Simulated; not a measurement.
# Sn3H: a trial structure relaxed, part 2 of 3

Aim: relax Sn3H from this start, Ni3Sn (D0_19) type (P6_3/mmc, No. 194), and see where it ends.

DFT PBE, scalar-relativistic, plane waves, PAW. The steps go on from the part before.

## (4) Full relaxation

Input file input.yaml:

```yaml
crystal:
  lattice:
    - [6.2618897367, 0.0, 0.0]
    - [-3.1309448683, 5.4229555877, 0.0]
    - [0.0, 0.0, 5.3590126462]
  atoms:
    - { symbol: Sn, position: [0.8320977021, 0.6641954042, 0.25] }
    - { symbol: Sn, position: [0.1679022979, 0.8320977021, 0.75] }
    - { symbol: Sn, position: [0.3358045958, 0.1679022979, 0.25] }
    - { symbol: Sn, position: [0.1679022979, 0.3358045958, 0.75] }
    - { symbol: Sn, position: [0.8320977021, 0.1679022979, 0.25] }
    - { symbol: Sn, position: [0.6641954042, 0.8320977021, 0.75] }
    - { symbol: H, position: [0.3333333333, 0.6666666667, 0.25] }
    - { symbol: H, position: [0.6666666667, 0.3333333333, 0.75] }
basis:
  ecutwfc: 420
kpoints:
  mp_grid: { grid: [6, 6, 8] }
hamiltonian:
  xc: pbe
scf:
  occupations: { method: gaussian, width: 0.1 }
output:
  forces: true
  stress: true
  eigenvalues: true
  write_density: true
  write_potential: true
  elf: true
  volumetric_format: npy
relax:
  adjacent_minimum: "off"
  f_tol: 0.01
  max_steps: 80
  cell: { stress_tol: 0.05 }
```

Command:

```
> dft run input.yaml --threads 1 --pin off --max-ram 2560MiB --backend cpu --events-out ev --progress --plain --runs-dir out
```

Standard output:

```text
Warning: RAYON_NUM_THREADS=1 ignored (pool sized by the plan → 1); use --threads N
Engine: dft, x86_64-unknown-linux-gnu
Pseudopotentials: kind: paw
Pseudopotential: Sn, paw, valence charge 14, recommended cutoff 420 eV (normal), Sn.paw
Pseudopotential: H, paw, valence charge 1, recommended cutoff 420 eV (normal), H.paw
Functional definition: PBE
  parameter kappa = 0.804
  parameter beta = 0.06672455060314922
  exchange = pbe_x(kappa = kappa, mu = beta*pi^2/3)
  correlation = pbe_c(beta = beta)
Crystal: 8 atoms, lattice volume = 181.981 Å³
Basis set: ecut = 420 eV, 3545 PW (Γ), exchange–correlation on 90×90×72 points (8 copies of the dense FFT grid, shifted against one another)
Bands: 52, of which v1, the nominal top of the filled ones, is band 43 counted from 1 (42 counted from 0)
Symmetry: 24 space group operations
Space group: P63/mmc (ITA 194), of the structure as read, at distance tolerance 5.7e-5 Å
k-points: 35 of 288
Non-local potential: Sn, projectors of the file, l = 0: 2, l = 1: 2, l = 2: 2, l = 3: 2
Non-local potential: H, projectors of the file, l = 0: 2, l = 1: 1
PAW form: soft (Blöchl's): semilocal exchange-correlation on the pseudo side does not see the compensation charge
PAW one-centre angular grid: Sn, 590 points (default); XC on 64 Gauss nodes
PAW one-centre angular grid: H, 110 points (default); XC on 64 Gauss nodes
Initial density: superposition of atomic densities (neutral atoms: chi_scale 0, normalization atom), corrected by the library's trained network
Initial wavefunctions: pseudopotential atomic-orbital guess
Functional: x = pbe(κ = 0.804, μ = 0.2195149727645171), c = pbe(β = 0.06672455060314922)
SCF iter   1: F=—  HF=-36173.152050 eV  |F-HF|=—  |Δ(HF+E_count)|=         —  Δρ=1.68e-3  dr2=5.04e-3  ethr=1.77e-3  ⟨swp⟩=7.5  Hψ=7223  notcnv=0  defer=4
preconditioner: auto → Kerker (q_TF=auto, 2.408 Å⁻¹)  [metal: Δε(μ)=0.063 eV  Ē_g=18.705 eV  σ=0.100 eV  W_gap=0.34  n_scr=46 (ndim 8)  ℏωp=25.5 eV  f_vac=0.000  D(μ)=4.48/eV (n_scr^D=26)]
SCF iter   2: F=—  HF=-36173.148019 eV  |F-HF|=—  |Δ(HF+E_count)|=   4.03e-3  Δρ=9.16e-4  dr2=1.72e-3  ethr=5.86e-6  ⟨swp⟩=2.0  Hψ=3539  notcnv=0  defer=5
SCF iter   3: F=—  HF=-36173.148020 eV  |F-HF|=—  |Δ(HF+E_count)|=   1.57e-6  Δρ=4.95e-4  dr2=5.42e-4  ethr=2.00e-6  ⟨swp⟩=2.0  Hψ=3253  notcnv=0  defer=5
SCF iter   4: F=—  HF=-36173.148120 eV  |F-HF|=—  |Δ(HF+E_count)|=   1.00e-4  Δρ=1.48e-4  dr2=4.01e-5  ethr=6.30e-7  ⟨swp⟩=3.0  Hψ=3340  notcnv=0  defer=5
SCF iter   5: F=—  HF=-36173.148102 eV  |F-HF|=—  |Δ(HF+E_count)|=   1.80e-5  Δρ=5.23e-5  dr2=4.80e-6  ethr=4.66e-8  ⟨swp⟩=2.9  Hψ=3319  notcnv=0  defer=5
SCF iter   6: F=—  HF=-36173.148101 eV  |F-HF|=—  |Δ(HF+E_count)|=   1.34e-6  Δρ=1.62e-5  dr2=2.84e-7  ethr=5.59e-9  ⟨swp⟩=2.0  Hψ=3249  notcnv=0  defer=5
SCF iter   7: F=-36173.148101 eV  HF=-36173.148101 eV  |F-HF|=4.94e-8  |Δ(HF+E_count)|=   1.14e-7  Δρ=6.22e-6  dr2=4.32e-8  ethr=1.16e-10  ⟨swp⟩=14.1  Hψ=13264  notcnv=0
SCF 1 converged in 7 iterations: F = -36173.148101 eV  dr2 = 4.32e-8
relax step   1: F+E_penalty+E_count = -36173.14810064 eV  Δ(F+E_penalty+E_count) = +0.000e0 eV  max|allowed force component| = 2.285e-1 eV/Å  Δτ_max = 0.0000 Å  P = +0.328 GPa  Ω = 181.981 Å³  (7 SCF iters, dr2 threshold 1.00e-7 eV, accepted)
Crystal: 8 atoms, lattice volume = 182.606 Å³
Basis set: ecut = 420 eV, 3605 PW (Γ), exchange–correlation on 90×90×72 points (8 copies of the dense FFT grid, shifted against one another)
Initial density: handed on by an earlier stage of this run
Initial wavefunctions: those handed on with the density
iter 1 solved again at ethr=1.65e-5 eV; its pass at ethr=3.10e-3 eV (dr2=1.42e-2 eV) is discarded
SCF iter   1: F=—  HF=-36173.265709 eV  |F-HF|=—  |Δ(HF+E_count)|=         —  Δρ=2.43e-3  dr2=1.43e-2  ethr=1.65e-5  ⟨swp⟩=1.9  Hψ=11057  notcnv=0
preconditioner: auto → Kerker (q_TF=auto, 2.407 Å⁻¹)  [metal: Δε(μ)=0.027 eV  Ē_g=18.687 eV  σ=0.100 eV  W_gap=0.15  n_scr=44 (ndim 8)  ℏωp=25.5 eV  f_vac=0.000  D(μ)=5.58/eV (n_scr^D=44)]
SCF iter   2: F=—  HF=-36173.264425 eV  |F-HF|=—  |Δ(HF+E_count)|=   1.28e-3  Δρ=1.56e-3  dr2=6.22e-3  ethr=1.65e-5  ⟨swp⟩=1.0  Hψ=1820  notcnv=0
SCF iter   3: F=—  HF=-36173.263519 eV  |F-HF|=—  |Δ(HF+E_count)|=   9.06e-4  Δρ=2.08e-4  dr2=2.07e-4  ethr=7.23e-6  ⟨swp⟩=2.0  Hψ=2282  notcnv=0
SCF iter   4: F=—  HF=-36173.263492 eV  |F-HF|=—  |Δ(HF+E_count)|=   2.72e-5  Δρ=8.71e-5  dr2=2.85e-5  ethr=2.41e-7  ⟨swp⟩=2.1  Hψ=2209  notcnv=0
SCF iter   5: F=—  HF=-36173.263491 eV  |F-HF|=—  |Δ(HF+E_count)|=   7.71e-7  Δρ=1.80e-5  dr2=1.02e-6  ethr=3.32e-8  ⟨swp⟩=2.0  Hψ=2256  notcnv=0
SCF iter   6: F=-36173.263491 eV  HF=-36173.263491 eV  |F-HF|=6.45e-9  |Δ(HF+E_count)|=   4.44e-8  Δρ=7.95e-6  dr2=1.08e-7  ethr=9.30e-10  ⟨swp⟩=12.5  Hψ=14236  notcnv=0
SCF 2 converged in 6 iterations: F = -36173.263491 eV  dr2 = 1.08e-7
relax step   2: F+E_penalty+E_count = -36173.26349076 eV  Δ(F+E_penalty+E_count) = -1.154e-1 eV  max|allowed force component| = 6.815e-2 eV/Å  Δτ_max = 0.0517 Å  P = -0.264 GPa  Ω = 182.606 Å³  energy of the carried Pulay correction = -1.911e-4 eV  (6 SCF iters, dr2 threshold 8.00e-7 eV, accepted)
Crystal: 8 atoms, lattice volume = 181.643 Å³
Basis set: ecut = 420 eV, 3581 PW (Γ), exchange–correlation on 90×90×72 points (8 copies of the dense FFT grid, shifted against one another)
iter 1 solved again at ethr=7.74e-7 eV; its pass at ethr=3.10e-3 eV (dr2=6.66e-4 eV) is discarded
SCF iter   1: F=—  HF=-36173.268274 eV  |F-HF|=—  |Δ(HF+E_count)|=         —  Δρ=3.63e-4  dr2=6.40e-4  ethr=7.74e-7  ⟨swp⟩=3.1  Hψ=8751  notcnv=0
preconditioner: auto → Kerker (q_TF=auto, 2.409 Å⁻¹)  [metal: Δε(μ)=0.023 eV  Ē_g=18.712 eV  σ=0.100 eV  W_gap=0.13  n_scr=44 (ndim 8)  ℏωp=25.6 eV  f_vac=0.000  D(μ)=4.99/eV (n_scr^D=26)]
SCF iter   2: F=—  HF=-36173.268201 eV  |F-HF|=—  |Δ(HF+E_count)|=   7.27e-5  Δρ=2.30e-4  dr2=2.88e-4  ethr=7.45e-7  ⟨swp⟩=1.0  Hψ=1820  notcnv=0
SCF iter   3: F=—  HF=-36173.268143 eV  |F-HF|=—  |Δ(HF+E_count)|=   5.82e-5  Δρ=4.24e-5  dr2=1.16e-5  ethr=3.35e-7  ⟨swp⟩=2.0  Hψ=2162  notcnv=0
SCF iter   4: F=—  HF=-36173.268141 eV  |F-HF|=—  |Δ(HF+E_count)|=   1.61e-6  Δρ=1.76e-5  dr2=6.38e-7  ethr=1.34e-8  ⟨swp⟩=2.0  Hψ=2203  notcnv=0
SCF iter   5: F=-36173.268141 eV  HF=-36173.268141 eV  |F-HF|=1.24e-8  |Δ(HF+E_count)|=   1.94e-7  Δρ=4.32e-6  dr2=5.23e-8  ethr=3.37e-10  ⟨swp⟩=11.7  Hψ=13436  notcnv=0
SCF 3 converged in 5 iterations: F = -36173.268141 eV  dr2 = 5.23e-8
relax step   3: F+E_penalty+E_count = -36173.26814140 eV  Δ(F+E_penalty+E_count) = -4.651e-3 eV  max|allowed force component| = 1.951e-2 eV/Å  Δτ_max = 0.0090 Å  P = +0.008 GPa  Ω = 181.643 Å³  energy of the carried Pulay correction = +1.038e-4 eV  (5 SCF iters, dr2 threshold 2.90e-7 eV, accepted)
[... 10 lines left out ...]
relax step   4: F+E_penalty+E_count = -36173.26497067 eV  Δ(F+E_penalty+E_count) = +3.171e-3 eV  max|allowed force component| = 1.409e-1 eV/Å  Δτ_max = 0.0269 Å  P = +0.514 GPa  Ω = 180.130 Å³  energy of the carried Pulay correction = +5.704e-4 eV  (5 SCF iters, dr2 threshold 4.43e-7 eV, rejected (line search))
[... 13 lines left out ...]
relax step   5: F+E_penalty+E_count = -36173.27295681 eV  Δ(F+E_penalty+E_count) = -4.815e-3 eV  max|allowed force component| = 3.076e-2 eV/Å  Δτ_max = 0.0056 Å  P = +0.082 GPa  Ω = 181.385 Å³  energy of the carried Pulay correction = +1.829e-4 eV  (8 SCF iters, accepted)
[... 9 lines left out ...]
relax step   6: F+E_penalty+E_count = -36173.26988332 eV  Δ(F+E_penalty+E_count) = +3.073e-3 eV  max|allowed force component| = 5.456e-2 eV/Å  Δτ_max = 0.0149 Å  P = -0.011 GPa  Ω = 181.939 Å³  energy of the carried Pulay correction = +1.299e-5 eV  (5 SCF iters, dr2 threshold 1.68e-7 eV, rejected (line search))
[... 13 lines left out ...]
relax step   7: F+E_penalty+E_count = -36173.27413017 eV  Δ(F+E_penalty+E_count) = -1.173e-3 eV  max|allowed force component| = 2.435e-3 eV/Å  Δτ_max = 0.0063 Å  P = -0.010 GPa  Ω = 181.797 Å³  energy of the carried Pulay correction = +5.641e-5 eV  (8 SCF iters, accepted)
Initial wavefunctions: pseudopotential atomic-orbital guess (no wavefunctions were taken with the density)
iter 1 solved again at ethr=6.82e-7 eV; its pass at ethr=3.10e-3 eV (dr2=5.86e-4 eV) is discarded
SCF iter   1: F=—  HF=-36173.274318 eV  |F-HF|=—  |Δ(HF+E_count)|=         —  Δρ=6.89e-5  dr2=6.81e-7  ethr=6.82e-7  ⟨swp⟩=3.0  Hψ=11039  notcnv=0
eigensolver tolerance schedule: the retry pair's looser diagonalisation over-reported the residual by 859.79 of it (diagonalisation noise at 0.23 of the residual, at the tolerance the schedule requests for it); recorded, not acted on — ethr = c·dr2/N_el stays at c = 1.0e-1
preconditioner: auto → Kerker (q_TF=auto, 2.408 Å⁻¹)  [metal: Δε(μ)=0.065 eV  Ē_g=18.708 eV  σ=0.100 eV  W_gap=0.33  n_scr=44 (ndim 8)  ℏωp=25.5 eV  f_vac=0.000  D(μ)=3.47/eV (n_scr^D=20)]
SCF iter   2: F=—  HF=-36173.274335 eV  |F-HF|=—  |Δ(HF+E_count)|=   1.64e-5  Δρ=3.63e-5  dr2=1.96e-7  ethr=7.92e-10  ⟨swp⟩=3.0  Hψ=3616  notcnv=0
SCF iter   3: F=—  HF=-36173.274344 eV  |F-HF|=—  |Δ(HF+E_count)|=   9.57e-6  Δρ=2.27e-6  dr2=3.45e-9  ethr=2.28e-10  ⟨swp⟩=2.4  Hψ=3124  notcnv=0
SCF iter   4: F=—  HF=-36173.274344 eV  |F-HF|=—  |Δ(HF+E_count)|=   1.91e-9  Δρ=6.69e-7  dr2=2.46e-10  ethr=4.01e-12  ⟨swp⟩=2.0  Hψ=3333  notcnv=0
SCF iter   5: F=-36173.274344 eV  HF=-36173.274344 eV  |F-HF|=3.64e-11  |Δ(HF+E_count)|=   3.11e-9  Δρ=1.31e-7  dr2=3.18e-11  ethr=1.00e-12  ⟨swp⟩=8.3  Hψ=9444  notcnv=0
SCF 8 converged in 5 iterations: F = -36173.274344 eV  dr2 = 3.18e-11
relax step   8: F+E_penalty+E_count = -36173.27434444 eV  Δ(F+E_penalty+E_count) = -2.143e-4 eV  max|allowed force component| = 2.586e-3 eV/Å  Δτ_max = 0.0000 Å  P = -0.010 GPa  Ω = 181.797 Å³  stress off target by 1.78e-2 GPa  SCF on the basis re-selected at this cell (its energy is not comparable with the rows above)  (5 SCF iters)
basis re-selected at this cell: Δ(F+E_penalty+E_count) = -2.143e-4 eV, ΔP = +0.000 GPa vs the last step (what re-selecting the basis moved, of the pressure what is left beyond the Pulay correction that the steps carried, after the strain that the cell walked since its last selection, with what the two solves' SCF thresholds leave and, on support functions, any second-order correction that the steps lacked; it is no measure of the basis error at this ecutwfc). This SCF's stress stands 1.78e-2 GPa from its target on what of the cell is left free (relax.cell.stress_tol is 5.00e-2 GPa) and its largest allowed force component is 2.59e-3 eV/Å (relax.f_tol is 1.00e-2 eV/Å): within both
SCF converged after 5 iterations
Free energy (F): -36173.274344 eV
Harris-Foulkes:  -36173.274344 eV  (|F-HF|=3.64e-11)
Internal energy: -36173.256983 eV  (E = F + TS)
E sigma→0 (E₀):  -36173.265664 eV
Entropy (-TS):   -0.017362 eV (-2.170 meV/atom)
Fermi energy:    9.241802 eV
--- Per-component energies (eV) ---
  E_band       = -600.313849
  E_kinetic    = 1138.032952
  E_local      = -5717.970709  (includes V_loc(G=0)·N_el)
  E_nonlocal   = -193.282107
  E_hartree    = 3445.455769
  E_xc         = -2311.885826
  E_vxc        = -596.848307  (∫ρ·V_xc dr)
  E_paw        = -24811.632026  (= ΣΔE_a)
  E_vpaw       = -2121.155137  (= ΣTr[D̂ρ^β])
  E_aug_tail   = -0.001872  (compensation charges beyond the density's cutoff)
  E_ewald      = -7721.973164
  E_smearing   = -0.017362  (= −TS)
  E_closure    = 0.000000  (closes the sum)
  Σ components = -36173.274344   (vs F -36173.274344, Δ=0.00e0)
--- Forces (eV/Å), atoms counted from 1 ---
  atom   1  Sn    -0.00000000    -0.00258601     0.00000000
  atom   2  Sn     0.00223955    -0.00129300    -0.00000000
  atom   3  Sn     0.00223955     0.00129300    -0.00000000
  atom   4  Sn     0.00000000     0.00258601    -0.00000000
  atom   5  Sn    -0.00223955     0.00129300     0.00000000
  atom   6  Sn    -0.00223955    -0.00129300     0.00000000
  atom   7  H      0.00000000    -0.00000000    -0.00000000
  atom   8  H     -0.00000000     0.00000000     0.00000000
  max |Σ_I F_I| component: 4.37e-18 eV/Å
--- Stress (GPa, compression-positive) ---
       -0.006770      -0.000000      -0.000000
       -0.000000      -0.006770      -0.000000
       -0.000000      -0.000000      -0.017759
  P = ⅓ Tr σ = -0.0104 GPa (-0.104 kbar)
--- Band table (eV; the first three rows and the last of 35) ---
  k-point 0: bands = ["-12.3481", "-12.3307", "-12.3307", "-12.2849", "-12.2721", "-12.2632", "-12.2632", "-12.2496", "-12.2387", "-12.2387", "-12.2053", "-12.1954", "-12.1954", "-12.1513", "-12.1243", "-12.1211", "-12.1211", "-12.1174", "-12.1174", "-12.0966", "-12.0966", "-12.0700", "-12.0700", "-12.0515", "-12.0515", "-12.0238", "-12.0113", "-12.0113", "-12.0051", "-12.0012", "-1.5725", "2.5556", "2.5556", "2.6474", "4.1867", "4.1867", "4.4969", "5.5411", "6.1181", "8.8205", "8.8985", "8.8985", "9.0098", "9.1742", "9.1742", "9.6275", "9.6275", "11.8490", "11.8490", "12.5520", "12.6505", "13.4485"]
  k-point 1: bands = ["-12.3452", "-12.3285", "-12.3285", "-12.2857", "-12.2744", "-12.2682", "-12.2682", "-12.2409", "-12.2380", "-12.2380", "-12.1981", "-12.1981", "-12.1967", "-12.1678", "-12.1203", "-12.1203", "-12.1175", "-12.1175", "-12.1159", "-12.0931", "-12.0931", "-12.0660", "-12.0660", "-12.0600", "-12.0600", "-12.0296", "-12.0079", "-12.0057", "-12.0057", "-12.0016", "-1.4828", "2.2732", "2.6399", "2.6399", "4.2314", "4.2314", "4.5750", "5.2788", "6.9834", "7.7469", "7.7469", "8.5242", "8.7020", "9.0626", "9.0626", "10.5260", "10.5260", "12.4666", "12.4666", "12.7609", "12.8736", "13.8917"]
  k-point 2: bands = ["-12.3368", "-12.3225", "-12.3225", "-12.2866", "-12.2794", "-12.2794", "-12.2787", "-12.2359", "-12.2359", "-12.2162", "-12.2054", "-12.2054", "-12.1966", "-12.1760", "-12.1197", "-12.1197", "-12.1196", "-12.1196", "-12.1100", "-12.0873", "-12.0873", "-12.0736", "-12.0736", "-12.0524", "-12.0521", "-12.0521", "-12.0098", "-12.0029", "-11.9994", "-11.9994", "-1.2144", "1.4656", "2.8889", "2.8889", "4.3067", "4.3067", "4.7984", "5.2657", "6.7753", "6.7753", "7.8893", "8.0613", "8.1081", "8.1081", "8.4682", "12.1294", "12.1294", "13.0882", "13.3903", "13.4843", "13.4843", "14.9467"]
  k-point 34: bands = ["-12.2857", "-12.2857", "-12.2683", "-12.2683", "-12.2250", "-12.2250", "-12.2239", "-12.2239", "-12.1998", "-12.1998", "-12.1849", "-12.1849", "-12.1587", "-12.1587", "-12.1524", "-12.1524", "-12.1386", "-12.1386", "-12.1193", "-12.1193", "-12.1107", "-12.1107", "-12.1078", "-12.1078", "-12.0791", "-12.0791", "-12.0533", "-12.0533", "-12.0245", "-12.0245", "1.0248", "1.0248", "1.2129", "1.2129", "2.7449", "2.7449", "6.5400", "6.5400", "7.3784", "7.3784", "8.4130", "8.4130", "10.6979", "10.6979", "11.4666", "11.4666", "12.0171", "12.0171", "12.1803", "12.1803", "12.5017", "12.5017"]
--- Relaxed structure (7 steps of the walk, 5 accepted, 1 SCFs on fresh bases) ---
  F+E_penalty+E_count = -36173.27434444 eV   max|allowed force component| = 2.586e-3 eV/Å   (the final SCF, on the basis selected at the relaxed cell)
  cell:  # Å, volume = 181.7972 Å³
    - [6.381898460339047, -2.942067973987613e-11, -2.8375436850878223e-34]
    - [-3.1909492301440445, 5.526886191041123, 8.04425613623333e-35]
    - [-2.4284094948840115e-34, -6.071023737210029e-35, 5.154145391464679]
  atoms:
    - { symbol: Sn, position: [0.8292604116116615, 0.658520823223323, 0.25000000000000006] }
    - { symbol: Sn, position: [0.17073958838833847, 0.8292604116116614, 0.7500000000000001] }
    - { symbol: Sn, position: [0.3414791767766773, 0.17073958838833864, 0.25000000000000006] }
    - { symbol: Sn, position: [0.17073958838833858, 0.3414791767766772, 0.7500000000000001] }
    - { symbol: Sn, position: [0.8292604116116615, 0.17073958838833858, 0.25000000000000006] }
    - { symbol: Sn, position: [0.6585208232233227, 0.8292604116116615, 0.7500000000000001] }
    - { symbol: H, position: [0.33333333333333326, 0.6666666666666667, 0.25000000000000006] }
    - { symbol: H, position: [0.666666666666667, 0.33333333333333337, 0.7500000000000001] }
```

It took 3.9 min on 1 thread of Intel Xeon Platinum 8259CL at 2.50GHz (Skylake/Cascade Lake), shared host; peak memory 0.64 GiB.

Step by step:

```
step  energy from step 1 (eV/cell)  largest force component (eV/Å)  pressure (GPa)  volume (Å³)
   1                        0.0000                          0.2285            0.33       181.98
   2                       -0.1154                          0.0681           -0.26       182.61
   3                       -0.1200                          0.0195            0.01       181.64
   4                       -0.1169                          0.1409            0.51       180.13
   5                       -0.1249                          0.0308            0.08       181.39
   6                       -0.1218                          0.0546           -0.01       181.94
   7                       -0.1260                          0.0024           -0.01       181.80
   8                       -0.1262                          0.0026           -0.01       181.80
```

Step 1 is the start. Step 8 repeats the geometry before it on a plane-wave basis chosen anew for that cell, so its energy need not be comparable with the rows above. Steps 4, 6 were tried and not accepted.

|  | before | after | change |
| --- | --- | --- | --- |
| a (Å) | 6.262 | 6.382 | +1.9 % |
| b (Å) | 6.262 | 6.382 | +1.9 % |
| c (Å) | 5.359 | 5.154 | -3.8 % |
| volume (Å³/atom) | 22.75 | 22.72 | -0.1 % |
| shortest distance (Å) | 3.108 | 3.113 | +0.2 % |
| space group (0.01 Å) | P6_3/mmc | P6_3/mmc | same |

Forces and stress were held to the start's 24 operations: a distortion of lower symmetry was not tested.

Density in a lattice plane of the grid's cell (edges 6.38 and 6.38 Å, at 0.250 of the third edge), which holds Sn and H.

Ten even steps from ' ' (0.07 e/Å³) to '@' (14.38 e/Å³):
```
                                                
                                                
                                                
                                                
                                      ..::--::..
                                    ..==####--..
                                  ..--%%@@**::  
                                  ..==**++::    
                                  ..::::..      
                                                
                                                
                                                
                                                
                  ....                    ....  
              ..::==--..              ..--==::..
            ..==%%%%==..            ::++%%##--..
            ::##@@##::            ..==%%@@++::  
          ..::====::              ..--++==..    
            ......                  ....        
                                                
```
Columns run along the first of these edges and rows up along the second, over one cell in 24 and 20 even steps from the bottom left corner. Atoms in the plane (fractional): Sn at (0.83, 0.66), Sn at (0.34, 0.17), Sn at (0.83, 0.17), H at (0.33, 0.67).

ELF in the same plane.

Values, 12 rows by 12 columns:
```
0.34 0.34 0.33 0.29 0.20 0.15 0.15 0.20 0.29 0.33 0.34 0.34
0.32 0.33 0.19 0.13 0.33 0.57 0.30 0.13 0.19 0.33 0.33 0.33
0.33 0.29 0.13 0.57 0.99 0.99 0.57 0.13 0.29 0.33 0.14 0.14
0.32 0.20 0.33 0.99 1.00 0.98 0.30 0.21 0.32 0.11 0.00 0.12
0.33 0.15 0.57 0.99 0.98 0.59 0.15 0.33 0.33 0.08 0.09 0.33
0.26 0.15 0.30 0.57 0.30 0.15 0.26 0.40 0.34 0.33 0.34 0.40
0.33 0.20 0.13 0.13 0.21 0.33 0.40 0.44 0.39 0.39 0.44 0.40
0.32 0.29 0.19 0.29 0.32 0.33 0.34 0.39 0.34 0.39 0.34 0.33
0.33 0.33 0.33 0.33 0.11 0.08 0.33 0.39 0.39 0.33 0.08 0.11
0.32 0.34 0.33 0.14 0.00 0.09 0.34 0.44 0.34 0.08 0.00 0.14
0.34 0.34 0.33 0.14 0.12 0.33 0.40 0.40 0.33 0.11 0.14 0.33
0.26 0.34 0.32 0.33 0.32 0.33 0.26 0.33 0.32 0.33 0.32 0.34
```
Columns run along the first of these edges and rows up along the second, over one cell in 12 and 12 even steps from the bottom left corner. Atoms in the plane (fractional): Sn at (0.83, 0.66), Sn at (0.34, 0.17), Sn at (0.83, 0.17), H at (0.33, 0.67).

Both are smooth fields of the valence electrons: close to the nuclei they are not physical.

Maxima of ELF outside the ion cores: 1.00 at H.

[end of part 2 of 3]
